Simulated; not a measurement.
# CuAt (CuI-type): equation of state

Aim: the bulk modulus of CuAt (CuI-type) from energies at several volumes around the relaxed one, with shape and atoms relaxed at each. This structure was made by substitution into a known type, so it needn't be the compound's stable form.

Program: an electronic-structure code. Level of theory: DFT PBEsol, scalar-relativistic, plane waves, PAW. These are calculated values, not measurements.

## Step 1: The structure to begin with

The structure is hexagonal, space group P6_3mc (No. 186). Conventional cell: a = 4.347 Å, b = 4.347 Å, c = 7.138 Å, α = 90.00°, β = 90.00°, γ = 120.00°. Cu (site symmetry 3m) is surrounded by 4 At at 2.67 Å. At (site symmetry 3m) has 4 Cu at 2.67 Å as nearest neighbours.

Coordinates:

```
CELL_PARAMETERS angstrom
4.34669 0.00000 0.00000
-2.17335 3.76435 0.00000
0.00000 0.00000 7.13751
ATOMIC_POSITIONS crystal
Cu 0.33333 0.66667 0.00547
Cu 0.66667 0.33333 0.50547
At 0.33333 0.66667 0.37953
At 0.66667 0.33333 0.87953
```

An earlier run at PBEsol left this cell at 29.197 Å³/atom and 0.00 GPa (8×8×6 mesh).

Volume factors to run: 0.980, 1.020, 0.960, 1.040.

## Step 2: Volume × 0.980

The input, input.yaml:

```yaml
crystal:
  lattice:
    - [4.3175193568, 0.0, 0.0]
    - [-2.1587596784, 3.7390814443, 0.0]
    - [0.0, 0.0, 7.089610024]
  atoms:
    - { symbol: Cu, position: [0.3333333333, 0.6666666667, 0.0054657273] }
    - { symbol: Cu, position: [0.6666666667, 0.3333333333, 0.5054657273] }
    - { symbol: At, position: [0.3333333333, 0.6666666667, 0.3795342727] }
    - { symbol: At, position: [0.6666666667, 0.3333333333, 0.8795342727] }
basis:
  ecutwfc: 600
  ecutrho_ratio: 5
kpoints:
  mp_grid: { grid: [8, 8, 6] }
hamiltonian:
  xc: pbesol
scf:
  occupations: { method: gaussian, width: 0.05 }
output:
  forces: true
  stress: true
  eigenvalues: true
relax:
  f_tol: 0.01
  max_steps: 40
  cell: { stress_tol: 0.1, fix: [volume] }
```

Output, shortened:

```text
Warning: basis.ecutwfc = 600 eV is below the records' recommended 620 eV, and the density's cutoff is lower with it unless basis.ecutrho_ratio is high enough to keep the records' density cutoff: compare with a run at a higher cutoff
Warning: RAYON_NUM_THREADS=4 ignored (pool sized by the plan → 4); use --threads N
[...]
Pseudopotentials: kind: paw
Pseudopotential: Cu, paw, valence charge 19, recommended cutoff 420 eV (normal), Cu.paw
Pseudopotential: At, paw, valence charge 25, recommended cutoff 620 eV (normal), At.paw
Functional definition: PBEsol
[...]
Crystal: 4 atoms, lattice volume = 114.452 Å³
Basis set: ecut = 600 eV, 3803 PW (Γ), exchange–correlation on 80×80×128 points (8 copies of the dense FFT grid, shifted against one another)
Bands: 53, of which v1, the nominal top of the filled ones, is band 44 counted from 1 (43 counted from 0)
Symmetry: 12 space group operations
Space group: P63mc (ITA 186), of the structure as read, at distance tolerance 4.9e-5 Å
k-points: 40 of 384 (time reversal used)
[...]
SCF iter   1: F=—  HF=-48361.949099 eV  |F-HF|=—  |Δ(HF+E_count)|=         —  Δρ=2.18e-2  dr2=8.47e-1  ethr=3.10e-3  ⟨swp⟩=7.0  Hψ=8116  notcnv=0  defer=9
[...]
relax step   1: F+E_penalty+E_count = -48361.69899189 eV  Δ(F+E_penalty+E_count) = +0.000e0 eV  max|allowed force component| = 1.085e-2 eV/Å  Δτ_max = 0.0000 Å  P = +0.909 GPa  Ω = 114.452 Å³  fix = [volume]  reactions: volume +0.909 GPa  (10 SCF iters, dr2 threshold 1.00e-7 eV, accepted)
[...]
relax step   3: F+E_penalty+E_count = -48361.69904579 eV  Δ(F+E_penalty+E_count) = +2.905e-6 eV  max|allowed force component| = 3.982e-3 eV/Å  Δτ_max = 0.0000 Å  P = +0.906 GPa  Ω = 114.452 Å³  fix = [volume]  reactions: volume +0.906 GPa  stress off target by 1.47e-3 GPa on what of the [...]
SCF converged after 5 iterations
Free energy (F): -48361.699046 eV
[...]
E sigma→0 (E₀):  -48361.698949 eV
Entropy (-TS):   -0.000193 eV (-0.048 meV/atom)
Fermi energy:    10.153781 eV
[...]
--- Forces (eV/Å), atoms counted from 1 ---
  atom   1  Cu    -0.00000000    -0.00000000     0.00398216
  atom   2  Cu     0.00000000     0.00000000     0.00398216
  atom   3  At     0.00000000    -0.00000000    -0.00398227
  atom   4  At     0.00000000     0.00000000    -0.00398227
[...]
--- Stress (GPa, compression-positive) ---
        0.907050       0.000000       0.000000
        0.000000       0.907050      -0.000000
        0.000000      -0.000000       0.904842
  P = ⅓ Tr σ = 0.9063 GPa (9.063 kbar)
--- Band table (eV; the first three rows and the last of 40) ---
[...]
--- Relaxed structure (2 steps of the walk, 2 accepted, 1 SCFs on fresh bases) ---
  F+E_penalty+E_count = -48361.69904579 eV   max|allowed force component| = 3.982e-3 eV/Å   (the final SCF, on the basis selected at the relaxed cell)
  cell:  # Å, volume = 114.4515 Å³
    - [4.315855025707262, 0.0, 7.136024770434261e-36]
    - [-2.157927512853631, 3.73764009131323, -3.5680123852171304e-36]
    - [1.171775470199956e-35, 0.0, 7.095079036916167]
  atoms:
    - { symbol: Cu, position: [0.3333333333333333, 0.6666666666666666, 0.005739038312774557] }
    - { symbol: Cu, position: [0.6666666666666665, 0.3333333333333333, 0.5057390383127744] }
    - { symbol: At, position: [0.3333333333333333, 0.6666666666666666, 0.37926096168722545] }
    - { symbol: At, position: [0.6666666666666665, 0.3333333333333333, 0.8792609616872253] }
```

Run time: 34 s. Hardware: 4 threads of an x86-64 CPU, shared host; peak memory 0.77 GiB.

How the relaxation went:

```csv
step,energy from step 1 (meV/atom),largest force component (eV/Å),pressure (GPa),volume (Å³/atom)
1,0.0,0.011,0.91,28.613
2,0.0,0.004,0.91,28.613
3,0.0,0.004,0.91,28.613
```

Step 1 is the start. Step 3 repeats the geometry before it on a plane-wave basis chosen anew for the final cell, which leaves the energy as it was.

This gives: volume 28.613 Å³/atom, pressure 0.91 GPa, gap on the mesh 0.03 eV.

## Step 3: Scaling the volume by 1.020

input.yaml, as its differences from that of step 2:

```diff
@@ -2,5 +2,5 @@
   lattice:
-    - [4.3175193568, 0.0, 0.0]
-    - [-2.1587596784, 3.7390814443, 0.0]
-    - [0.0, 0.0, 7.089610024]
+    - [4.3754795529, 0.0, 0.0]
+    - [-2.1877397765, 3.7892764466, 0.0]
+    - [0.0, 0.0, 7.1847839314]
   atoms:
```

Output, shortened:

```text
Warning: basis.ecutwfc = 600 eV is below the records' recommended 620 eV, and the density's cutoff is lower with it unless basis.ecutrho_ratio is high enough to keep the records' density cutoff: compare with a run at a higher cutoff
Warning: RAYON_NUM_THREADS=4 ignored (pool sized by the plan → 4); use --threads N
[...]
[... 4 set-up lines as earlier in the session ...]
[...]
Crystal: 4 atoms, lattice volume = 119.123 Å³
Basis set: ecut = 600 eV, 3971 PW (Γ), exchange–correlation on 80×80×144 points (8 copies of the dense FFT grid, shifted against one another)
Bands: 53, of which v1, the nominal top of the filled ones, is band 44 counted from 1 (43 counted from 0)
[... 2 set-up lines as earlier in the session ...]
k-points: 40 of 384 (time reversal used)
[...]
  atom   3  At     0.00000000    -0.00000000    -0.00417491
  atom   4  At    -0.00000000     0.00000000    -0.00417491
[...]
--- Stress (GPa, compression-positive) ---
       -0.796416      -0.000000      -0.000000
       -0.000000      -0.796416       0.000000
       -0.000000       0.000000      -0.819181
  P = ⅓ Tr σ = -0.8040 GPa (-8.040 kbar)
--- Band table (eV; the first three rows and the last of 40) ---
[...]
--- Relaxed structure (1 steps of the walk, 1 accepted, 1 SCFs on fresh bases) ---
  F+E_penalty+E_count = -48361.69950767 eV   max|allowed force component| = 4.175e-3 eV/Å   (the final SCF, on the basis selected at the relaxed cell)
  cell:  # Å, volume = 119.1230 Å³
    - [4.375479552928418, 2.8867325822321014e-11, 0.0]
    - [-2.1877397764892095, 3.7892764465609554, 0.0]
    - [0.0, 0.0, 7.1847839314]
  atoms:
    - { symbol: Cu, position: [0.33333333333333326, 0.6666666666666665, 0.005465727299999998] }
    - { symbol: Cu, position: [0.6666666666666665, 0.33333333333333326, 0.5054657272999998] }
    - { symbol: At, position: [0.33333333333333326, 0.6666666666666665, 0.3795342726999999] }
    - { symbol: At, position: [0.6666666666666665, 0.33333333333333326, 0.8795342726999998] }
```

Run time: 23 s. Hardware: 4 threads of an x86-64 CPU, shared host; peak memory 0.78 GiB.

Step by step:

```csv
step,energy from step 1 (meV/atom),largest force component (eV/Å),pressure (GPa),volume (Å³/atom)
1,0.0,0.004,-0.80,29.781
2,0.0,0.004,-0.80,29.781
```

Step 1 is the start. Step 2 repeats the geometry before it on a plane-wave basis chosen anew for the final cell, which leaves the energy as it was.

This gives: volume 29.781 Å³/atom, pressure -0.80 GPa, a metal on this mesh.

## Step 4: At 0.960 of the relaxed volume

The input, input.yaml:

```yaml
crystal:
  lattice:
    - [4.2862934471, 0.0, 0.0]
    - [-2.1431467235, 3.7120390133, 0.0]
    - [0.0, 0.0, 7.04648108]
  atoms:
    - { symbol: Cu, position: [0.3333333333, 0.6666666667, 0.0057390383] }
    - { symbol: Cu, position: [0.6666666667, 0.3333333333, 0.5057390383] }
    - { symbol: At, position: [0.3333333333, 0.6666666667, 0.3792609617] }
    - { symbol: At, position: [0.6666666667, 0.3333333333, 0.8792609617] }
basis:
  ecutwfc: 600
  ecutrho_ratio: 5
kpoints:
  mp_grid: { grid: [8, 8, 6] }
hamiltonian:
  xc: pbesol
scf:
  occupations: { method: gaussian, width: 0.05 }
output:
  forces: true
  stress: true
  eigenvalues: true
relax:
  f_tol: 0.01
  max_steps: 40
  cell: { stress_tol: 0.1, fix: [volume] }
```

Output, shortened:

```text
Warning: basis.ecutwfc = 600 eV is below the records' recommended 620 eV, and the density's cutoff is lower with it unless basis.ecutrho_ratio is high enough to keep the records' density cutoff: compare with a run at a higher cutoff
Warning: RAYON_NUM_THREADS=4 ignored (pool sized by the plan → 4); use --threads N
[...]
[... 4 set-up lines as earlier in the session ...]
[...]
Crystal: 4 atoms, lattice volume = 112.116 Å³
Basis set: ecut = 600 eV, 3791 PW (Γ), exchange–correlation on 80×80×128 points (8 copies of the dense FFT grid, shifted against one another)
Bands: 53, of which v1, the nominal top of the filled ones, is band 44 counted from 1 (43 counted from 0)
[... 1 set-up line as earlier in the session ...]
Space group: P63mc (ITA 186), of the structure as read, at distance tolerance 4.8e-5 Å
k-points: 40 of 384 (time reversal used)
[...]
  atom   2  Cu     0.00000000     0.00000000     0.00751957
  atom   3  At    -0.00000000    -0.00000000    -0.00751968
  atom   4  At     0.00000000     0.00000000    -0.00751968
[...]
--- Stress (GPa, compression-positive) ---
        1.928156       0.000000       0.000000
        0.000000       1.928156       0.000000
       -0.000000       0.000000       1.944348
  P = ⅓ Tr σ = 1.9336 GPa (19.336 kbar)
--- Band table (eV; the first three rows and the last of 40) ---
[...]
--- Relaxed structure (1 steps of the walk, 1 accepted, 1 SCFs on fresh bases) ---
  F+E_penalty+E_count = -48361.67849287 eV   max|allowed force component| = 7.520e-3 eV/Å   (the final SCF, on the basis selected at the relaxed cell)
  cell:  # Å, volume = 112.1158 Å³
    - [4.286293447121148, -2.8867409420294763e-11, 0.0]
    - [-2.143146723535574, 3.712039013296119, 0.0]
    - [0.0, 0.0, 7.04648108]
  atoms:
    - { symbol: Cu, position: [0.3333333333333334, 0.6666666666666667, 0.005739038300000001] }
    - { symbol: Cu, position: [0.6666666666666667, 0.33333333333333337, 0.5057390383] }
    - { symbol: At, position: [0.3333333333333334, 0.6666666666666667, 0.3792609617] }
    - { symbol: At, position: [0.6666666666666667, 0.33333333333333337, 0.8792609617000001] }
```

Run time: 21 s. Hardware: 4 threads of an x86-64 CPU, shared host; peak memory 0.75 GiB.

How the relaxation went:

```csv
step,energy from step 1 (meV/atom),largest force component (eV/Å),pressure (GPa),volume (Å³/atom)
1,0.0,0.008,1.93,28.029
2,0.0,0.008,1.93,28.029
```

Step 1 is the start. Step 2 repeats the geometry before it on a plane-wave basis chosen anew for the final cell, which leaves the energy as it was.

Read off: volume 28.029 Å³/atom, pressure 1.93 GPa, mesh gap 0.06 eV.

## Step 5: At 1.040 of the relaxed volume

The input, input.yaml:

```yaml
crystal:
  lattice:
    - [4.4038925539, 0.0, 0.0]
    - [-2.201946277, 3.8138828272, 0.0]
    - [0.0, 0.0, 7.2314396798]
  atoms:
    - { symbol: Cu, position: [0.3333333333, 0.6666666667, 0.0054657273] }
    - { symbol: Cu, position: [0.6666666667, 0.3333333333, 0.5054657273] }
    - { symbol: At, position: [0.3333333333, 0.6666666667, 0.3795342727] }
    - { symbol: At, position: [0.6666666667, 0.3333333333, 0.8795342727] }
basis:
  ecutwfc: 600
  ecutrho_ratio: 5
kpoints:
  mp_grid: { grid: [8, 8, 6] }
hamiltonian:
  xc: pbesol
scf:
  occupations: { method: gaussian, width: 0.05 }
output:
  forces: true
  stress: true
  eigenvalues: true
relax:
  f_tol: 0.01
  max_steps: 40
  cell: { stress_tol: 0.1, fix: [volume] }
```

Output, shortened:

```text
Warning: basis.ecutwfc = 600 eV is below the records' recommended 620 eV, and the density's cutoff is lower with it unless basis.ecutrho_ratio is high enough to keep the records' density cutoff: compare with a run at a higher cutoff
Warning: RAYON_NUM_THREADS=4 ignored (pool sized by the plan → 4); use --threads N
[...]
[... 4 set-up lines as earlier in the session ...]
[...]
Crystal: 4 atoms, lattice volume = 121.459 Å³
Basis set: ecut = 600 eV, 4019 PW (Γ), exchange–correlation on 80×80×144 points (8 copies of the dense FFT grid, shifted against one another)
Bands: 53, of which v1, the nominal top of the filled ones, is band 44 counted from 1 (43 counted from 0)
[... 1 set-up line as earlier in the session ...]
Space group: P63mc (ITA 186), of the structure as read, at distance tolerance 5.0e-5 Å
k-points: 40 of 384 (time reversal used)
[...]
  atom   3  At     0.00000000     0.00000000    -0.00132967
  atom   4  At    -0.00000000    -0.00000000    -0.00132967
[...]
--- Stress (GPa, compression-positive) ---
       -1.503897       0.000000      -0.000000
        0.000000      -1.503897       0.000000
       -0.000000       0.000000      -1.536910
  P = ⅓ Tr σ = -1.5149 GPa (-15.149 kbar)
--- Band table (eV; the first three rows and the last of 40) ---
[...]
--- Relaxed structure (1 steps of the walk, 1 accepted, 1 SCFs on fresh bases) ---
  F+E_penalty+E_count = -48361.68250937 eV   max|allowed force component| = 1.329e-3 eV/Å   (the final SCF, on the basis selected at the relaxed cell)
  cell:  # Å, volume = 121.4588 Å³
    - [4.403892553891611, 2.886761699703755e-11, 0.0]
    - [-2.2019462769708054, 3.813882827192831, 0.0]
    - [0.0, 0.0, 7.2314396798]
  atoms:
    - { symbol: Cu, position: [0.33333333333333326, 0.6666666666666666, 0.005465727300000001] }
    - { symbol: Cu, position: [0.6666666666666666, 0.3333333333333333, 0.5054657273000001] }
    - { symbol: At, position: [0.33333333333333326, 0.6666666666666666, 0.37953427270000006] }
    - { symbol: At, position: [0.6666666666666666, 0.3333333333333333, 0.8795342727000002] }
```

Run time: 24 s. Hardware: 4 threads of an x86-64 CPU, shared host; peak memory 0.8 GiB.

The steps of the relaxation:

| step | energy from step 1 (meV/atom) | largest force component (eV/Å) | pressure (GPa) | volume (Å³/atom) |
| --- | --- | --- | --- | --- |
| 1 | 0.0 | 0.001 | -1.51 | 30.365 |
| 2 | 0.0 | 0.001 | -1.51 | 30.365 |

Step 1 is the start. Step 2 repeats the geometry before it on a plane-wave basis chosen anew for the final cell, which leaves the energy as it was.

Result: volume 30.365 Å³/atom, pressure -1.51 GPa, metallic.

## Step 6: The fit

Energies have the smearing extrapolated to zero and count from the lowest point.

| volume (Å³/atom) | energy (meV/atom) | pressure (GPa) | gap (eV) |
| --- | --- | --- | --- |
| 28.029 | 6.74 | 1.93 | 0.06 |
| 28.613 | 1.61 | 0.91 | 0.03 |
| 29.197 | 0.00 | 0.00 | 0.01 |
| 29.781 | 1.50 | -0.80 | metal |
| 30.365 | 5.75 | -1.51 | metal |

volume (Å³/atom), energy (meV/atom) and a bar:
```
    28.03        6.7 ##############################
    28.61        1.6 #######
    29.20        0.0 
    29.78        1.5 #######
    30.36        5.7 ##########################
```

## Step 7: Outcome

| quantity | value |
| --- | --- |
| V0 | 29.195 Å³/atom |
| B0 | 43 GPa |
| B0′ | 5.2 |
| scatter of the fit | 0.001 meV/atom |

**Reading.** A third-order Birch–Murnaghan fit puts the minimum at 29.20 Å³/atom with a bulk modulus of 43 GPa. One per cent of compression takes about 0.43 GPa. These are values at 0 K without zero-point motion. For elements this heavy, spin–orbit coupling would shift levels and gaps; it isn't included here.

Hardware used for the timed run behind this: 4 threads of Arm Neoverse V2. The machine was shared, and the program was a development build.
